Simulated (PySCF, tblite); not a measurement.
# C₆H₁₂GeO₂: geometry, infrared bands and NMR shifts

Wanted: the infrared bands and NMR shifts of C₆H₁₂GeO₂ (`C[C@H]1[CH2][Ge@@]([CH3])([C](=O)O)[CH2]1`), by calculation.

The runs use tblite 0.8.0 and PySCF 2.14.0, with density-fitted response routines of our own; the level of theory stands in each step. All values are computed, except where a source is named. Atoms count from 0, in the outputs and in this text.

**1. The molecule as given**

21 atoms, charge 0, multiplicity 1; geometry from: force field or distance geometry start.

Bonds of the start (Å): C0–C1 1.50, C1–C2 1.53, C2–Ge3 1.92, Ge3–C4 1.91, Ge3–C5 1.91, C5–O6 1.25, C5–O7 1.42, Ge3–C8 1.90, C8–C1 1.53, C0–H9 1.10, C0–H10 1.12, C0–H11 1.12, C1–H12 1.11, C2–H13 1.09, C2–H14 1.10, C4–H15 1.10, C4–H16 1.13, C4–H17 1.09, O7–H18 1.01, C8–H19 1.08, C8–H20 1.14.

**2. Optimising the geometry with GFN2-xTB**

Job settings and geometry (Å):

```
{"job": {"kind": "relax", "xc": "GFN2-xTB", "basis": "xTB"}, "charge": 0, "multiplicity": 1}
C     -2.220800    -1.152400     0.640200
C     -1.576900     0.158000     0.313800
C     -0.345700     0.519500     1.153400
Ge     0.788100     0.332000    -0.387500
C      1.643700     1.904300    -1.049100
C      1.909000    -1.195700    -0.111300
O      1.945400    -2.191700    -0.861200
O      2.759800    -1.147900     1.025700
C     -0.956100     0.048000    -1.075400
H     -1.538800    -1.932100     0.996200
H     -3.044000    -0.949900     1.370000
H     -2.747600    -1.563500    -0.261900
H     -2.326500     0.971200     0.409700
H     -0.434000     1.551100     1.494200
H     -0.146600    -0.146300     2.001300
H      0.972100     2.356000    -1.800100
H      2.573100     1.606400    -1.620100
H      1.873700     2.662700    -0.297600
H      3.381000    -1.909800     1.247500
H     -1.199900    -0.882700    -1.569600
H     -1.317800     0.979700    -1.618600
```

Command:

```console
OMP_NUM_THREADS=1 python probes_run.py task.json out
```

The driver reads the jobs from task.json and runs them one after another.

Output:

```text
step      E/eV     max force
  0    -787.70071    5.304
  1    -788.12389    4.962
  2    -788.33422    1.462
  3    -788.40624    0.887
  4    -788.50963    0.808
  5    -788.56585    0.713
  6    -788.61217    0.439
  7    -788.63500    0.279
  8    -788.64693    0.228
  9    -788.65524    0.213
 10    -788.66320    0.215
 11    -788.66979    0.196
 12    -788.67537    0.191
 13    -788.68056    0.179
 14    -788.68614    0.203
 15    -788.69194    0.255
 16    -788.69722    0.205
 17    -788.70158    0.140
 18    -788.70560    0.132
 19    -788.71054    0.227
 20    -788.71801    0.350
 21    -788.72841    0.379
 22    -788.73840    0.254
 23    -788.74496    0.150
 24    -788.74939    0.142
 25    -788.75310    0.207
 26    -788.75638    0.189
 27    -788.75929    0.123
 28    -788.76157    0.149
 29    -788.76386    0.159
 30    -788.76661    0.175
 31    -788.76919    0.123
 32    -788.77105    0.100
 33    -788.77268    0.102
 34    -788.77457    0.120
 35    -788.77688    0.131
 36    -788.77888    0.101
 37    -788.78020    0.082
 38    -788.78099    0.071
 39    -788.78160    0.065
 40    -788.78206    0.040
 41    -788.78234    0.040
 42    -788.78255    0.030
 43    -788.78278    0.039
 44    -788.78308    0.039
 45    -788.78339    0.040
 46    -788.78365    0.036
 47    -788.78387    0.040
 48    -788.78411    0.048
 49    -788.78442    0.049
 50    -788.78486    0.060
 51    -788.78541    0.061
 52    -788.78606    0.074
 53    -788.78689    0.100
 54    -788.78803    0.121
 55    -788.78959    0.133
 56    -788.79152    0.134
 57    -788.79378    0.140
 58    -788.79624    0.157
 59    -788.79876    0.169
 60    -788.79783    0.356
 61    -788.80224    0.116
 62    -788.80331    0.068
 63    -788.80490    0.121
 64    -788.80563    0.091
 65    -788.80793    0.115
 66    -788.80954    0.090
 67    -788.81018    0.082
 68    -788.81070    0.079
 69    -788.81129    0.043
 70    -788.81207    0.049
 71    -788.81268    0.048
 72    -788.81336    0.049
 73    -788.81387    0.061
 74    -788.81454    0.057
 75    -788.81558    0.080
 76    -788.81682    0.090
 77    -788.81837    0.107
 78    -788.81960    0.105
 79    -788.82088    0.105
 80    -788.82244    0.115
 81    -788.82531    0.128
 82    -788.82809    0.103
 83    -788.82845    0.280
 84    -788.83083    0.068
 85    -788.83144    0.066
 86    -788.83215    0.090
 87    -788.83294    0.104
 88    -788.83345    0.058
 89    -788.83384    0.039
 90    -788.83402    0.034
 91    -788.83417    0.033
 92    -788.83439    0.031
 93    -788.83473    0.034
 94    -788.83515    0.048
 95    -788.83559    0.058
 96    -788.83611    0.061
 97    -788.83670    0.065
 98    -788.83763    0.068
 99    -788.83864    0.098
100    -788.83950    0.066
101    -788.83995    0.223
102    -788.84057    0.083
103    -788.84111    0.064
104    -788.84194    0.198
105    -788.84248    0.088
106    -788.84298    0.079
107    -788.84358    0.136
108    -788.84375    0.043
109    -788.84389    0.031
110    -788.84417    0.036
111    -788.84438    0.030
112    -788.84469    0.048
113    -788.84495    0.044
114    -788.84524    0.067
115    -788.84548    0.039
116    -788.84572    0.043
117    -788.84588    0.024
118    -788.84599    0.022
119    -788.84611    0.022
120    -788.84626    0.024
121    -788.84643    0.029
122    -788.84662    0.028
123    -788.84680    0.030
124    -788.84699    0.037
125    -788.84722    0.029
126    -788.84747    0.034
127    -788.84774    0.038
128    -788.84804    0.039
129    -788.84838    0.052
130    -788.84878    0.055
131    -788.84926    0.058
132    -788.84976    0.048
133    -788.85021    0.070
134    -788.85058    0.087
135    -788.85099    0.047
136    -788.85062    0.203
137    -788.85153    0.072
138    -788.85165    0.047
139    -788.85188    0.030
140    -788.85201    0.036
141    -788.85221    0.056
142    -788.85242    0.068
143    -788.85269    0.070
144    -788.85298    0.049
145    -788.85326    0.057
146    -788.85352    0.044
147    -788.85377    0.038
148    -788.85409    0.052
149    -788.85427    0.074
150    -788.85461    0.053
151    -788.85519    0.062
152    -788.85580    0.069
153    -788.85624    0.068
154    -788.85667    0.061
155    -788.85646    0.193
156    -788.85713    0.033
157    -788.85726    0.028
158    -788.85761    0.036
159    -788.85775    0.063
160    -788.85802    0.061
161    -788.85828    0.030
162    -788.85840    0.024
163    -788.85853    0.020
164    -788.85860    0.034
165    -788.85867    0.015
166    -788.85871    0.017
167    -788.85877    0.037
168    -788.85880    0.028
169    -788.85884    0.022
170    -788.85890    0.019
171    -788.85897    0.022
172    -788.85908    0.021
173    -788.85918    0.019
174    -788.85928    0.023
175    -788.85935    0.025
176    -788.85936    0.068
177    -788.85944    0.021
178    -788.85948    0.016
179    -788.85954    0.014
180    -788.85959    0.015
181    -788.85965    0.023
182    -788.85969    0.012
183    -788.85973    0.019
184    -788.85976    0.015
185    -788.85981    0.014
186    -788.85988    0.019
187    -788.85994    0.021
188    -788.86003    0.031
189    -788.86010    0.025
190    -788.86022    0.020
191    -788.86032    0.026
192    -788.86041    0.028
193    -788.86049    0.018
194    -788.86053    0.013
195    -788.86056    0.007
```

Hardware: 1 thread of Arm Neoverse V1, shared host.

Along the way: (not every step is listed)

| step | energy from step 0 (eV) | largest force (eV/Å) |
| --- | --- | --- |
| 0 | 0.0000 | 5.3038 |
| 1 | -0.4232 | 4.9621 |
| 2 | -0.6335 | 1.4620 |
| 3 | -0.7055 | 0.8872 |
| 4 | -0.8089 | 0.8079 |
| 5 | -0.8651 | 0.7134 |
| 6 | -0.9115 | 0.4390 |
| 7 | -0.9343 | 0.2790 |
| 8 | -0.9462 | 0.2281 |
| 26 | -1.0557 | 0.1886 |
| 44 | -1.0824 | 0.0392 |
| 62 | -1.1026 | 0.0678 |
| 80 | -1.1217 | 0.1146 |
| 98 | -1.1369 | 0.0678 |
| 116 | -1.1450 | 0.0430 |
| 134 | -1.1499 | 0.0875 |
| 152 | -1.1551 | 0.0686 |
| 170 | -1.1582 | 0.0187 |
| 188 | -1.1593 | 0.0310 |
| 190 | -1.1595 | 0.0199 |
| 191 | -1.1596 | 0.0257 |
| 192 | -1.1597 | 0.0279 |
| 193 | -1.1598 | 0.0176 |
| 194 | -1.1598 | 0.0126 |
| 195 | -1.1599 | 0.0073 |

Close pairs (by a distance rule), those that changed most:

| bond | before (Å) | after (Å) | change (Å) |
| --- | --- | --- | --- |
| Ge3–C8 | 1.896 | 2.009 | +0.113 |
| Ge3–C5 | 1.915 | 2.016 | +0.102 |
| Ge3–C4 | 1.908 | 2.001 | +0.092 |
| C5–O7 | 1.421 | 1.332 | -0.089 |
| C2–Ge3 | 1.922 | 2.010 | +0.088 |
| C5–O6 | 1.247 | 1.199 | -0.049 |
| C8–H20 | 1.138 | 1.089 | -0.048 |
| C4–H16 | 1.131 | 1.086 | -0.045 |

The final coordinates are the input of the step that follows.

**3. Infrared spectrum with GFN2-xTB**

Job settings and geometry (Å):

```
{"job": {"kind": "ir", "xc": "GFN2-xTB", "basis": "xTB"}, "charge": 0, "multiplicity": 1}
C     -2.066545    -1.307044     0.652441
C     -1.788110     0.110385     0.178538
C     -0.762698     0.800372     1.100072
Ge     0.704204     0.399432    -0.214055
C      1.938935     1.855094    -0.813123
C      1.774942    -1.263997     0.176347
O      1.355491    -2.330306     0.527974
O      3.069521    -1.013332    -0.012973
C     -1.038045     0.096568    -1.168076
H     -1.131417    -1.861826     0.715938
H     -2.535885    -1.298876     1.634499
H     -2.730323    -1.821235    -0.040182
H     -2.730836     0.663381     0.120874
H     -0.945551     1.871762     1.173022
H     -0.734420     0.390211     2.106325
H      1.365787     2.742314    -1.059860
H      2.496954     1.541143    -1.689739
H      2.644206     2.098782    -0.024675
H      3.613546    -1.801377     0.169896
H     -1.202441    -0.807477    -1.748228
H     -1.306236     0.952970    -1.785486
```

Output:

```text
mode    cm-1     km/mol
  1      19.9      2.71
  2      77.8      0.42
  3      91.0      0.28
  4     100.4      0.04
  5     105.9      0.27
  6     118.1      0.56
  7     135.3      1.79
  8     250.3      6.72
  9     270.2      0.03
 10     311.1     14.18
 11     341.6     14.41
 12     369.1      1.71
 13     444.4     25.36
 14     457.9     26.29
 15     548.6     58.81
 16     558.8     32.80
 17     633.2     73.21
 18     662.8     47.44
 19     697.1    143.34
 20     701.3     27.24
 21     749.2     20.41
 22     762.5     77.07
 23     781.1    102.75
 24     875.3      4.58
 25     966.4      0.19
 26     984.6     18.06
 27    1016.9      0.46
 28    1052.7      4.63
 29    1098.5    295.44
 30    1114.8      0.68
 31    1149.1      8.19
 32    1177.4      0.76
 33    1194.0     49.17
 34    1208.8      2.62
 35    1264.2      2.51
 36    1294.8      1.68
 37    1323.1      6.21
 38    1413.9      5.41
 39    1440.1      2.36
 40    1444.6      4.39
 41    1445.0      1.70
 42    1448.9      0.10
 43    1494.7      1.31
 44    1504.4      1.89
 45    1769.9    424.03
 46    2921.7     69.01
 47    2976.5      6.25
 48    2981.0     86.80
 49    3002.9     20.99
 50    3005.9     19.53
 51    3021.0     56.52
 52    3022.5     21.78
 53    3025.6     18.04
 54    3027.2     30.11
 55    3030.0     22.42
 56    3040.0     23.38
 57    3341.7      8.24
```

The strongest bands and the atoms that carry them (share of the mass-weighted mode):

| cm⁻¹ | km/mol | atoms |
| --- | --- | --- |
| 633 | 73.2 | O6 29 %, C5 27 %, H18 22 %, O7 17 % |
| 697 | 143.3 | H18 63 %, C5 19 %, O7 13 % |
| 762 | 77.1 | H17 37 %, H16 35 %, C4 15 % |
| 781 | 102.8 | H15 32 %, C4 11 %, H16 11 % |
| 1098 | 295.4 | O7 48 %, C5 30 %, H18 13 % |
| 1770 | 424.0 | C5 60 %, O6 38 % |
| 2922 | 69.0 | H12 91 % |
| 2981 | 86.8 | H20 48 %, H13 42 % |

**4. NMR shieldings: PBE0/pcSseg-1**

The job, as its differences from that of step 3:

```diff
@@ -1,2 +1,2 @@
-{"job": {"kind": "ir", "xc": "GFN2-xTB", "basis": "xTB"}, "charge": 0, "multiplicity": 1}
+{"job": {"kind": "nmr", "xc": "PBE0", "basis": "pcSseg-1"}, "charge": 0, "multiplicity": 1}
 C     -2.066545    -1.307044     0.652441
```

Level: GIAO PBE0/pcSseg-1 NMR shielding, non-relativistic, gas phase.

Output:

```text
coarse grid: 78520 points
cycle   1  E = -2462.1070845540  dE =  4.573e-01  |g| = 1.303e+00  |ddm| = 4.218e+00
cycle   2  E = -2461.6494384420  dE =  4.576e-01  |g| = 2.002e+00  |ddm| = 1.993e+00
cycle   3  E = -2462.3116128457  dE = -6.622e-01  |g| = 4.602e-01  |ddm| = 1.480e+00
cycle   4  E = -2462.3486569461  dE = -3.704e-02  |g| = 1.216e-01  |ddm| = 3.145e-01
cycle   5  E = -2462.3508816184  dE = -2.225e-03  |g| = 3.733e-02  |ddm| = 8.740e-02
cycle   6  E = -2462.3511565948  dE = -2.750e-04  |g| = 7.501e-03  |ddm| = 2.949e-02
cycle   7  E = -2462.3511664639  dE = -9.869e-06  |g| = 1.854e-03  |ddm| = 6.709e-03
final grid: 167168 points
cycle   8  E = -2462.3511222961  dE =  3.853e-07  |g| = 2.632e-03  |ddm| = 4.755e-03
cycle   9  E = -2462.3511200372  dE =  2.259e-06  |g| = 4.505e-03  |ddm| = 4.808e-03
cycle  10  E = -2462.3511234153  dE = -3.378e-06  |g| = 7.541e-04  |ddm| = 2.874e-03
cycle  11  E = -2462.3511235216  dE = -1.063e-07  |g| = 6.768e-05  |ddm| = 5.558e-04
cycle  12  E = -2462.3511235223  dE = -6.930e-10  |g| = 1.053e-05  |ddm| = 5.799e-05
converged SCF energy = -2462.3511235223

GIAO shielding tensors (ppm)
atom      isotropic    diamagn.    paramagn.     s11        s22        s33       span
  0 C      159.926     248.837     -88.911    135.124    162.461    182.192     47.068
  1 C      154.034     252.199     -98.166    138.042    160.835    163.225     25.182
  2 C      152.244     252.421    -100.176    123.800    150.722    182.212     58.412
  3 Ge    1334.011    2755.692   -1421.682   1237.803   1320.833   1443.396    205.593
  4 C      182.488     250.628     -68.140    174.145    180.134    193.185     19.040
  5 C        2.402     256.342    -253.940   -103.866     36.714     74.357    178.223
  6 O     -142.863     403.114    -545.977   -439.522   -229.488    240.420    679.942
  7 O      102.696     391.171    -288.476    -65.710    142.268    231.529    297.239
  8 C      152.221     252.468    -100.248    123.937    150.750    181.975     58.039
  9 H       29.360      31.584      -2.224     24.519     30.336     33.225      8.706
 10 H       30.650      30.061       0.590     26.350     27.683     37.917     11.567
 11 H       30.654      30.069       0.585     26.369     27.677     37.917     11.547
 12 H       29.213      32.464      -3.251     24.812     27.029     35.799     10.987
 13 H       29.491      32.524      -3.033     25.352     28.095     35.026      9.674
 14 H       30.168      32.619      -2.450     25.915     27.839     36.752     10.837
 15 H       31.111      30.311       0.800     25.549     29.155     38.628     13.079
 16 H       30.835      29.028       1.808     26.031     27.942     38.533     12.502
 17 H       30.836      29.059       1.777     26.154     27.833     38.520     12.366
 18 H       25.097      28.690      -3.594     18.479     22.606     34.205     15.726
 19 H       30.160      32.629      -2.469     25.921     27.838     36.722     10.801
 20 H       29.501      32.529      -3.028     25.362     28.090     35.052      9.691
```

Run time: 67 s. Hardware: 1 thread of Arm Neoverse V1, shared host; peak memory 1.1 GiB.

The references, computed at this level on geometries of the same kind, shield at (ppm): 1H TMS 31.72, 13C TMS 186.9, 17O H2O 336.1, 73Ge GeMe4 1331. Their shielding less the atom's gives the shift. The references are single molecules in the gas phase, so shifts against H2O, NH3, PH3, H3PO4 or CFCl3 are not on the usual liquid scales and can be off by tens of ppm. Atoms listed in one row are averaged.

| atoms | environment | σ (ppm) | δ (ppm) |
| --- | --- | --- | --- |
| C5 | carbonyl carbon | 2.4 | 184.5 |
| C2, C8 | sp3 CH2 bonded to Ge | 152.2 | 34.7 |
| C1 | sp3 CH in a ring | 154.0 | 32.9 |
| C0 | methyl carbon | 159.9 | 27.0 |
| C4 | methyl carbon bonded to Ge | 182.5 | 4.4 |
| H18 | hydrogen on an acid hydroxyl oxygen | 25.10 | 6.62 |
| H12 | hydrogen on an sp3 CH in a ring | 29.21 | 2.50 |
| H13, H20 | hydrogen on an sp3 CH2 bonded to Ge | 29.50 | 2.22 |
| H14, H19 | hydrogen on an sp3 CH2 bonded to Ge | 30.16 | 1.55 |
| H9, H10, H11 | hydrogen on a methyl carbon | 30.22 | 1.50 |
| H15, H16, H17 | hydrogen on a methyl carbon bonded to Ge | 30.93 | 0.79 |
| Ge3 | germanium bonded to 4 C, in a 4-membered ring | 1334 | -3 |
| O6 | carbonyl oxygen | -142.9 | 478.9 |
| O7 | acid hydroxyl oxygen | 102.7 | 233.4 |

Charges from the same density, by scheme (e):

| atoms | Mulliken | IAO | Hirshfeld | ESP fit |
| --- | --- | --- | --- | --- |
| C0 | -0.22 | -0.42 | -0.12 | -0.68 |
| C1 | -0.32 | -0.09 | -0.03 | 0.70 |
| C2, C8 | -0.38 | -0.50 | -0.15 | -0.78 |
| Ge3 | 0.72 | 0.81 | 0.40 | 0.75 |
| C4 | -0.51 | -0.67 | -0.20 | -0.74 |
| C5 | 0.20 | 0.32 | 0.12 | 0.47 |
| O6 | -0.39 | -0.44 | -0.26 | -0.49 |
| O7 | -0.36 | -0.47 | -0.17 | -0.59 |

Mayer bond orders: C0–C1 1.02, C1–C2 0.97, C2–Ge3 0.98, Ge3–C4 1.03, Ge3–C5 0.71, C5–O6 1.89, C5–O7 1.11, Ge3–C8 0.98, C8–C1 0.97.

Ring of atoms C1, C2, Ge3, C8: NICS(0) -0.5, NICS(1) -0.8, NICS(1)zz 4.6 ppm (means of both faces).

The fields below are evaluated on a grid from the run's orbitals.

Frontier orbitals at PBE0/pcSseg-1, with the share of their density that lies nearest to each atom:

| orbital | energy (eV) | lies on |
| --- | --- | --- |
| HOMO | -7.48 | O6 40 %; C5 15 %; Ge3 12 % |
| LUMO | -0.56 | C5 37 %; O6 19 %; Ge3 15 % |

ELF in a plane through or near 11 of the atoms.

Ten even steps from ' ' (0.00) to '@' (1.00):
```
                                                        
                                                        
                                                        
              ..==--                                    
            --@@@@@@%%                                  
            ++@@@@@@%%..            ..==++..            
          ..==%%@@@@**..          ..##@@@@@@::          
        ..--++..--****--::..    ..==@@@@@@@@--          
        ..--**==--@@++....::::..++::--%%%%--            
            ::--++**::++**..::..==..--##--              
                  --..==--..::  ..++%%====++::          
        ..--**++..::%%%%**::    ::####==..**--..        
        --**@@%%##++::--++..    ##@@@@%%==--..          
        ..--##..++##..==####**....@@@@%%..              
        ..++@@@@**..==##==##@@**  ..++::                
        ::##@@@@**  ==%%##%%%%++                        
          --####..  ++####**==..                        
                    ..::::..                            
                                                        
                                                        
```
The map spans 11.4 Å across and 10.8 Å up, centred on the molecule. Atoms in the plane (x, y in Å): C0 (2.4, -0.7), C1 (1.7, 0.6), Ge3 (-0.8, 0.2), C4 (-2.5, 1.3), C5 (-1.3, -1.8), O6 (-0.6, -2.7), O7 (-2.6, -1.9), H9 (1.7, -1.5), H12 (2.4, 1.4), H15 (-2.2, 2.4), H18 (-2.9, -2.8).

log10 of the density (e/Å³) in the same plane.

Values, 10 rows by 14 columns:
```
-4.0 -4.0 -4.0 -4.0 -4.0 -4.0 -4.0 -4.0 -4.0 -4.0 -4.0 -4.0 -4.0 -4.0
-4.0 -4.0 -4.0 -3.5 -3.2 -3.5 -4.0 -4.0 -4.0 -4.0 -4.0 -4.0 -4.0 -4.0
-4.0 -3.7 -2.5 -1.7 -0.9 -1.5 -2.7 -2.9 -2.9 -2.7 -2.8 -3.4 -4.0 -4.0
-4.0 -2.8 -1.6 -0.6  0.3 -0.7 -1.6 -1.7 -1.5 -0.9 -0.9 -2.1 -3.4 -4.0
-4.0 -2.7 -1.3 -0.2  0.2 -0.1  0.1 -0.5 -0.1  0.6 -0.4 -1.8 -2.9 -4.0
-4.0 -3.5 -2.3 -1.6 -1.1 -0.2  0.7 -0.6 -0.7  0.1  0.1 -1.0 -2.1 -3.5
-4.0 -3.3 -1.3  0.1  0.4  0.5 -0.2 -1.2 -0.8  0.2 -0.3 -1.2 -2.2 -3.6
-4.0 -3.3 -1.5 -0.1  0.0 -0.1  1.5  0.0 -1.5 -1.6 -2.1 -2.7 -3.4 -4.0
-4.0 -3.9 -2.4 -1.5 -1.6 -1.1 -0.5 -1.0 -2.3 -3.5 -3.8 -4.0 -4.0 -4.0
-4.0 -4.0 -4.0 -3.8 -3.8 -3.4 -3.0 -3.5 -4.0 -4.0 -4.0 -4.0 -4.0 -4.0
```
The map spans 11.4 Å across and 10.8 Å up, centred on the molecule. Atoms in the plane (x, y in Å): C0 (2.4, -0.7), C1 (1.7, 0.6), Ge3 (-0.8, 0.2), C4 (-2.5, 1.3), C5 (-1.3, -1.8), O6 (-0.6, -2.7), O7 (-2.6, -1.9), H9 (1.7, -1.5), H12 (2.4, 1.4), H15 (-2.2, 2.4), H18 (-2.9, -2.8).

On the surface of density 0.002 e/bohr³ the electrostatic potential runs from -1.51 V near O6 to 2.09 V near H18.

**5. Outcome**

| quantity | value |
| --- | --- |
| strongest single infrared mode (GFN2-xTB) | 1770 cm⁻¹, 424 km/mol |
| zero-point energy (GFN2-xTB) | 104.7 kcal/mol |
| 13C shifts against TMS (PBE0/pcSseg-1, means over atoms taken as alike) | 184.5, 34.7, 32.9, 27.0, 4.4 ppm |
| 1H shifts against TMS (PBE0/pcSseg-1, means over atoms taken as alike) | 6.62, 2.50, 2.22, 1.55, 1.50, 0.79 ppm |
| 73Ge shifts against GeMe4 (PBE0/pcSseg-1) | -3 ppm |
| 17O shifts against H2O (PBE0/pcSseg-1) | 478.9, 233.4 ppm |
| surface potential, least and greatest | -1.51 V and 2.09 V |

**Reading.** Over 195 steps the energy fell by 1.160 eV; of the close pairs, Ge3–C8 changed most, 1.896 to 2.009 Å. All 57 modes are real, so the xTB geometry is a minimum. The strongest single mode, at 1770 cm⁻¹, moves mainly C5 and O6. GFN2-xTB is a fitted tight-binding method: band positions and strengths are rough. Its intensities can rank the bands wrongly. At PBE0/pcSseg-1: Shielding is most anisotropic at O6 (span 680 ppm, paramagnetic term -546 ppm). By nearest atom (PBE0/pcSseg-1), the HOMO sits on O6 40 %; C5 15 % and the LUMO on C5 37 %; O6 19 %. Spin-orbit coupling is left out, which matters for shieldings and couplings at and beside the heavy atoms.
